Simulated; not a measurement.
# PdS: the cost of one run

Computed with an electronic-structure code (DFT LDA+U (U = 3 eV, J = 0.7 eV on Pd d, around-mean-field double counting), plane waves, PAW, unless a step's input says otherwise).

## (1) Starting point

It takes space group P-6m2 (No. 187, hexagonal). Conventional cell: a = 3.609 Å, b = 3.609 Å, c = 3.522 Å, α = 90.00°, β = 90.00°, γ = 120.00°. Pd (site symmetry -6m2) has 6 S at 2.73 Å in its first shell of neighbours. S (site symmetry -6m2) is surrounded by 6 Pd at 2.73 Å.

Structure file:

```cif
data_structure
_symmetry_space_group_name_H-M 'P 1'
_symmetry_Int_Tables_number 1
_cell_length_a 3.6087
_cell_length_b 3.6087
_cell_length_c 7.0437
_cell_angle_alpha 90.000
_cell_angle_beta 90.000
_cell_angle_gamma 120.000
_cell_volume 79.44
loop_
_atom_site_label
_atom_site_type_symbol
_atom_site_fract_x
_atom_site_fract_y
_atom_site_fract_z
_atom_site_occupancy
Pd1 Pd 0.00000 0.00000 0.00000 1
S1 S 0.66667 0.33333 0.25000 1
Pd2 Pd 0.00000 0.00000 0.50000 1
S2 S 0.66667 0.33333 0.75000 1
```

## (2) Ferromagnetic start, free, symmetry kept, no search

Input file input.yaml:

```yaml
crystal:
  lattice:
    - [3.60865777, 0.0, 0.0]
    - [-1.80432888, 3.1251893, 0.0]
    - [0.0, 0.0, 7.04374238]
  atoms:
    - { symbol: Pd, position: [0.0, 0.0, 0.0], spin: 2.0 }
    - { symbol: S, position: [0.6666666667, 0.3333333333, 0.25] }
    - { symbol: Pd, position: [0.0, 0.0, 0.5], spin: 2.0 }
    - { symbol: S, position: [0.6666666667, 0.3333333333, 0.75] }
basis:
  ecutwfc: 420
  ecutrho_ratio: 4
kpoints:
  mp_grid: { grid: [6, 6, 3] }
hamiltonian:
  xc: lda
  hubbard:
    sites:
      - { site: 0, l: d, u: 3.0, j: 0.7 }
      - { site: 2, l: d, u: 3.0, j: 0.7 }
    double_counting: amf
scf:
  occupations: { method: gaussian, width: 0.05 }
  lower_state_search: "off"
  max_iter: 150
output:
  forces: true
  stress: true
  eigenvalues: true
  populations: true
  hubbard: { sites: [{ site: 0, l: d }, { site: 2, l: d }] }
magnetization:
  spin_polarized: true
```

Started as:

```
dft run input.yaml --threads 2 --pin off --max-ram 3072MiB --backend cpu --events-out ev --progress --plain --runs-dir out
```

What time and memory should one allow on 2 threads of Intel Xeon 6975P-C (Granite Rapids), shared host?

About 3.1 s, with a peak of 0.39 GiB.
